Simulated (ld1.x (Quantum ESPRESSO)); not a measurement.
# Neodymium: generating and testing an ultrasoft potential, part 2 of 2

Task: generate the file, and judge it by its errors in other configurations, its logarithmic derivatives, its ghosts and its cutoff.

ld1.x (Quantum ESPRESSO) 7.5; PBE, scalar-relativistic. Step numbers count through all parts.

## Step 3: Transferability test

Contents of Nd.test.in:

```
 &input
   title='Nd', zed=60., rel=1, dft='PBE', iswitch=2,
   config='[Xe] 4f4 5d0 6s2 6p0'
 /
 &test
   file_pseudo='Nd.UPF', nconf=8,
   configts(1)='4d10 4f4 5s2 5p6 5d0 6s2 6p0',
   configts(2)='4d10 4f4 5s2 5p6 5d0 6s1 6p0',
   configts(3)='4d10 4f4 5s2 5p6 5d0 6s0 6p0',
   configts(4)='4d10 4f3 5s2 5p6 5d0 6s0 6p0',
   configts(5)='4d10 4f4 5s2 5p6 5d0 6s0 6p1',
   configts(6)='4d10 4f3 5s2 5p6 5d1 6s1 6p0',
   configts(7)='4d10 4f4 5s2 5p6 5d0 6s0 6p2',
   configts(8)='4d10 4f4 5s2 5p6 5d0.5 6s1.5 6p0'
 /
```

Command:

```sh
$ ld1.x < Nd.test.in > Nd.test.out
```

Nd.test.out, the pseudopotential blocks:

```text
     ---------------------- Testing the pseudopotential ----------------------

     Nd
     scalar relativistic calculation

     atomic number is 60.00   valence charge is 24.00
     dft =PBE   lsd =0 sic =0 latt =0  beta=0.20 tr2=1.0E-14
     mesh =1257 r(mesh) = 100.04854 xmin = -7.00 dx = 0.01250

     n l     nl             e AE (Ry)        e PS (Ry)    De AE-PS (Ry)
     3 2     4D   1(10.00)       -8.57537       -8.57535       -0.00002
     4 3     4F   1( 4.00)       -0.12871       -0.12869       -0.00002
     1 0     5S   1( 2.00)       -2.97396       -2.97395       -0.00002
     2 1     5P   1( 6.00)       -1.62347       -1.62346       -0.00001
     4 2     5D   1( 0.00)       -0.14092       -0.14089       -0.00003
     2 0     6S   1( 2.00)       -0.25737       -0.25736       -0.00000
     3 1     6P   1( 0.00)       -0.09054       -0.09054       -0.00000

     eps = 3.5E-15  iter = 10

     Etot =  -19247.976098 Ry,   -9623.988049 Ha, -261882.056035 eV
     Etotps =  -554.750621 Ry,    -277.375310 Ha,   -7547.766704 eV

     Ekin =      95.444813 Ry,      47.722407 Ha,    1298.592839 eV
     Encl =   -1221.810222 Ry,    -610.905111 Ha,  -16623.574930 eV
     Ehrt =     433.532977 Ry,     216.766489 Ha,    5898.516646 eV
     Ecxc =     -79.380557 Ry,     -39.690279 Ha,   -1080.027504 eV
     (Ecc =     -26.558793 Ry,     -13.279397 Ha,    -361.350791 eV)
     Epseu=     217.462368 Ry,     108.731184 Ha,    2958.726246 eV

     ---------------------- End of pseudopotential test ----------------------

     ---------------------- Testing the pseudopotential ----------------------

     Nd
     [...]
     n l     nl             e AE (Ry)        e PS (Ry)    De AE-PS (Ry)
     3 2     4D   1(10.00)       -9.00818       -9.01139        0.00320
     4 3     4F   1( 4.00)       -0.56207       -0.56387        0.00180
     1 0     5S   1( 2.00)       -3.41257       -3.41232       -0.00025
     2 1     5P   1( 6.00)       -2.06109       -2.06059       -0.00050
     4 2     5D   1( 0.00)       -0.53759       -0.53722       -0.00037
     2 0     6S   1( 1.00)       -0.60255       -0.60241       -0.00014
     3 1     6P   1( 0.00)       -0.38499       -0.38481       -0.00018

     eps = 5.9E-15  iter = 13

     Etot =  -19247.549946 Ry,   -9623.774973 Ha, -261876.257938 eV
     Etotps =  -554.324367 Ry,    -277.162183 Ha,   -7541.967224 eV
     dEtot_ae =       0.426152 Ry
     dEtot_ps =       0.426254 Ry,   Delta E=      -0.000102 Ry

     [...]
     ---------------------- End of pseudopotential test ----------------------

     ---------------------- Testing the pseudopotential ----------------------

     Nd
     [...]
     n l     nl             e AE (Ry)        e PS (Ry)    De AE-PS (Ry)
     3 2     4D   1(10.00)       -9.51845       -9.53306        0.01461  !
     4 3     4F   1( 4.00)       -1.07123       -1.07968        0.00845  !
     1 0     5S   1( 2.00)       -3.92700       -3.92760        0.00059
     2 1     5P   1( 6.00)       -2.57111       -2.57063       -0.00048
     4 2     5D   1( 0.00)       -0.99726       -0.99658       -0.00067
     2 0     6S   1( 0.00)       -0.98448       -0.98428       -0.00020
     3 1     6P   1( 0.00)       -0.70745       -0.70513       -0.00232

     eps = 8.5E-15  iter = 14

     Etot =  -19246.757139 Ry,   -9623.378569 Ha, -261865.471244 eV
     Etotps =  -553.531447 Ry,    -276.765723 Ha,   -7531.178997 eV
     dEtot_ae =       1.218960 Ry
     dEtot_ps =       1.219174 Ry,   Delta E=      -0.000214 Ry

     [...]
     ---------------------- End of pseudopotential test ----------------------

     ---------------------- Testing the pseudopotential ----------------------

     Nd
     [...]
     n l     nl             e AE (Ry)        e PS (Ry)    De AE-PS (Ry)
     3 2     4D   1(10.00)      -10.81572      -10.91567        0.09995  !
     4 3     4F   1( 3.00)       -2.26253       -2.32778        0.06525  !
     1 0     5S   1( 2.00)       -4.95712       -4.99554        0.03842  !
     2 1     5P   1( 6.00)       -3.53154       -3.55530        0.02377  !
     4 2     5D   1( 0.00)       -1.77290       -1.79214        0.01925  !
     2 0     6S   1( 0.00)       -1.56798       -1.59557        0.02759  !
     3 1     6P   1( 0.00)       -1.21126       -1.17420       -0.03706  !

     eps = 8.5E-15  iter = 11

     Etot =  -19245.107187 Ry,   -9622.553593 Ha, -261843.022501 eV
     Etotps =  -551.847653 Ry,    -275.923827 Ha,   -7508.269820 eV
     dEtot_ae =       2.868912 Ry
     dEtot_ps =       2.902967 Ry,   Delta E=      -0.034056 Ry

     [...]
     ---------------------- End of pseudopotential test ----------------------

     ---------------------- Testing the pseudopotential ----------------------

     Nd
     [...]
     n l     nl             e AE (Ry)        e PS (Ry)    De AE-PS (Ry)
     3 2     4D   1(10.00)       -9.09154       -9.12056        0.02902  !
     4 3     4F   1( 4.00)       -0.64523       -0.66180        0.01657  !
     1 0     5S   1( 2.00)       -3.49875       -3.50159        0.00284
     2 1     5P   1( 6.00)       -2.14522       -2.14629        0.00107
     4 2     5D   1( 0.00)       -0.60250       -0.60311        0.00061
     2 0     6S   1( 0.00)       -0.65042       -0.65156        0.00114
     3 1     6P   1( 1.00)       -0.43113       -0.43075       -0.00038

     eps = 2.3E-15  iter = 13

     Etot =  -19247.331379 Ry,   -9623.665690 Ha, -261873.284183 eV
     Etotps =  -554.104995 Ry,    -277.052497 Ha,   -7538.982517 eV
     dEtot_ae =       0.644719 Ry
     dEtot_ps =       0.645626 Ry,   Delta E=      -0.000907 Ry

     [...]
     ---------------------- End of pseudopotential test ----------------------

     ---------------------- Testing the pseudopotential ----------------------

     Nd
     [...]
     n l     nl             e AE (Ry)        e PS (Ry)    De AE-PS (Ry)
     3 2     4D   1(10.00)       -9.49600       -9.53198        0.03599  !
     4 3     4F   1( 3.00)       -0.95286       -0.97177        0.01891  !
     1 0     5S   1( 2.00)       -3.65763       -3.67477        0.01714  !
     2 1     5P   1( 6.00)       -2.25827       -2.26743        0.00916  !
     4 2     5D   1( 1.00)       -0.63002       -0.63283        0.00281
     2 0     6S   1( 1.00)       -0.64383       -0.65115        0.00732  !
     3 1     6P   1( 0.00)       -0.40848       -0.39683       -0.01166  !

     eps = 2.2E-15  iter = 18

     Etot =  -19247.380659 Ry,   -9623.690329 Ha, -261873.954664 eV
     Etotps =  -554.146773 Ry,    -277.073386 Ha,   -7539.550934 eV
     dEtot_ae =       0.595440 Ry
     dEtot_ps =       0.603848 Ry,   Delta E=      -0.008408 Ry

     [...]
     ---------------------- End of pseudopotential test ----------------------

     ---------------------- Testing the pseudopotential ----------------------

     Nd
     [...]
     n l     nl             e AE (Ry)        e PS (Ry)    De AE-PS (Ry)
     3 2     4D   1(10.00)       -8.74213       -8.77464        0.03251  !
     4 3     4F   1( 4.00)       -0.29599       -0.31404        0.01805  !
     1 0     5S   1( 2.00)       -3.14834       -3.15090        0.00256
     2 1     5P   1( 6.00)       -1.79535       -1.79607        0.00072
     4 2     5D   1( 0.00)       -0.26891       -0.26950        0.00058
     2 0     6S   1( 0.00)       -0.34713       -0.34829        0.00116
     3 1     6P   1( 2.00)       -0.16395       -0.16384       -0.00011

     eps = 2.2E-15  iter = 17

     Etot =  -19247.625972 Ry,   -9623.812986 Ha, -261877.292326 eV
     Etotps =  -554.399442 Ry,    -277.199721 Ha,   -7542.988680 eV
     dEtot_ae =       0.350126 Ry
     dEtot_ps =       0.351178 Ry,   Delta E=      -0.001052 Ry

     [...]
     ---------------------- End of pseudopotential test ----------------------

     ---------------------- Testing the pseudopotential ----------------------

     Nd
     [...]
     n l     nl             e AE (Ry)        e PS (Ry)    De AE-PS (Ry)
     3 2     4D   1(10.00)       -8.53193       -8.53322        0.00130
     4 3     4F   1( 4.00)       -0.08461       -0.08529        0.00068
     1 0     5S   1( 2.00)       -2.92586       -2.92631        0.00045
     2 1     5P   1( 6.00)       -1.57855       -1.57857        0.00003
     4 2     5D   1( 0.50)       -0.11447       -0.11415       -0.00032
     2 0     6S   1( 1.50)       -0.24048       -0.24061        0.00014
     3 1     6P   1( 0.00)       -0.08205       -0.08191       -0.00014

     eps = 8.0E-15  iter = 13

     Etot =  -19247.915433 Ry,   -9623.957716 Ha, -261881.230634 eV
     Etotps =  -554.689762 Ry,    -277.344881 Ha,   -7546.938687 eV
     dEtot_ae =       0.060666 Ry
     dEtot_ps =       0.060858 Ry,   Delta E=      -0.000192 Ry

     [...]
     ---------------------- End of pseudopotential test ----------------------
```

Excitation and ionisation energies from 4d10 4f4 5s2 5p6 5d0 6s2 6p0, with the error of the potential.

```tsv
valence configuration	charge	ΔE all-electron (eV)	error AE − PS (meV)
4d10 4f4 5s2 5p6 5d0 6s1 6p0	+1	5.798	-1.4
4d10 4f4 5s2 5p6 5d0 6s0 6p0	+2	16.585	-2.9
4d10 4f3 5s2 5p6 5d0 6s0 6p0	+3	39.034	-463
4d10 4f4 5s2 5p6 5d0 6s0 6p1	+1	8.772	-12
4d10 4f3 5s2 5p6 5d1 6s1 6p0	+1	8.101	-114
4d10 4f4 5s2 5p6 5d0 6s0 6p2	0	4.764	-14
4d10 4f4 5s2 5p6 5d0.5 6s1.5 6p0	0	0.825	-2.6
```

## Step 4: Scattering by logarithmic derivatives

Taken from the files of the generation run. The phase is arctan(r·u′/u) with u = r·R, unwrapped, with energies in Ry. A pole is an energy at which the radial function vanishes at the test radius. The pseudo phase is shifted by a multiple of π to meet the all-electron one at the reference energy. Levels narrower than the energy grid can be missing from the poles. Left out: p, where the overlap operator is not positive , so their phases aren't trusted. The last column is the largest difference on the grid between −1 and +1 Ry.

```tsv
channel	radius (bohr)	reference (Ry)	poles AE	poles PS	window around the reference with phases within 0.05 rad (Ry)	largest difference near zero (rad)
s	2.86	-0.26	-2.86, 3.41	-5.90, -2.86, 3.52	above -5.9	0.005
d	2.86	-0.14	-8.58, 0.92	-8.58, 0.92	below 3.2	0.001
f	2.86	-0.13	-0.05, 3.78	-0.05, 3.78	the whole range	0.001
```

Phases (rad) along the scan:

```csv
E (Ry),s AE,s PS,f AE,f PS
-11.00,1.460,4.601,1.468,1.468
-10.52,1.457,4.598,1.466,1.466
-10.04,1.454,4.595,1.463,1.463
-9.56,1.450,4.592,1.461,1.461
-9.08,1.446,4.588,1.458,1.458
-8.60,1.442,4.584,1.455,1.455
-8.12,1.438,4.580,1.452,1.452
-7.64,1.433,4.575,1.449,1.449
-7.16,1.427,4.569,1.445,1.445
-6.68,1.421,4.562,1.441,1.441
-6.20,1.413,4.554,1.437,1.437
-5.72,1.404,1.405,1.431,1.431
-5.24,1.393,1.394,1.426,1.426
-4.76,1.379,1.379,1.420,1.420
-4.28,1.358,1.358,1.412,1.412
-3.80,1.321,1.321,1.404,1.404
-3.32,1.182,1.182,1.394,1.394
-2.84,-1.588,-1.588,1.382,1.382
-2.36,-1.745,-1.745,1.367,1.367
-1.88,-1.803,-1.803,1.348,1.348
-1.40,-1.861,-1.861,1.321,1.321
-0.92,-1.941,-1.941,1.278,1.278
-0.44,-2.084,-2.084,1.161,1.161
0.04,-2.418,-2.418,-1.728,-1.728
0.52,-3.312,-3.309,-1.939,-1.939
1.00,-4.125,-4.120,-2.149,-2.150
1.48,-4.420,-4.415,-2.725,-2.728
1.96,-4.550,-4.545,-3.897,-3.900
2.44,-4.624,-4.619,-4.391,-4.392
2.92,-4.673,-4.668,-4.568,-4.568
3.40,-4.712,-4.704,-4.661,-4.661
3.88,-4.744,-4.735,-4.724,-4.724
4.36,-4.775,-4.762,-4.779,-4.779
4.84,-4.807,-4.789,-4.836,-4.836
```

## Step 5: Cutoff and ghost test in a Bessel basis

A separate test, outside the generator: the pseudo-atom's Hamiltonian at the reference potential is diagonalised in spherical Bessel functions j_l(qr) that vanish at 20 bohr, with q² up to the cutoff.

No cutoffs are read. The overlap operator is not positive in p (lowest eigenvalue -0.373), so the test is not defined there. Ghost test: ghost state, bound below the all-electron valence or empty levels of the same l: s at -80.0 eV (p not tested).

## Step 6: Results

The summary covers parts 1 to 2.

| quantity | value |
| --- | --- |
| cutoffs | not determined |
| bound ghosts | s at -80.05 eV |
| largest test error (AE − PS) | -463 meV, for 4d10 4f3 5s2 5p6 5d0 6s0 6p0 |
| largest phase difference near zero energy, channels read | 0.005 rad |
| lowest eigenvalue of the overlap (Bessel basis) | -0.373 (p) |
| density cutoff estimated by the generator | 351 Ry |

In words: A bound ghost (s) makes it unfit for use: electrons can fall into a state that the atom doesn't have. The overlap operator is not positive definite in p, so a plane-wave run would break down once the basis is large enough. By total energies transferability is poor: the largest error is 463 meV on 39.0 eV, for 4d10 4f3 5s2 5p6 5d0 6s0 6p0. No cutoffs are read. Near zero energy the phases of the channels with partial waves that could be evaluated agree within 0.005 rad. The pseudo curves have a pole with no partner nearby in the atom's: s at -5.90 Ry. These are tests on the free atom; a crystal test is still owed.

Timing: the calculation behind this needed 3.8 s of wall time on one thread of Arm Neoverse N1. The machine was shared with other jobs, which can slow a run.
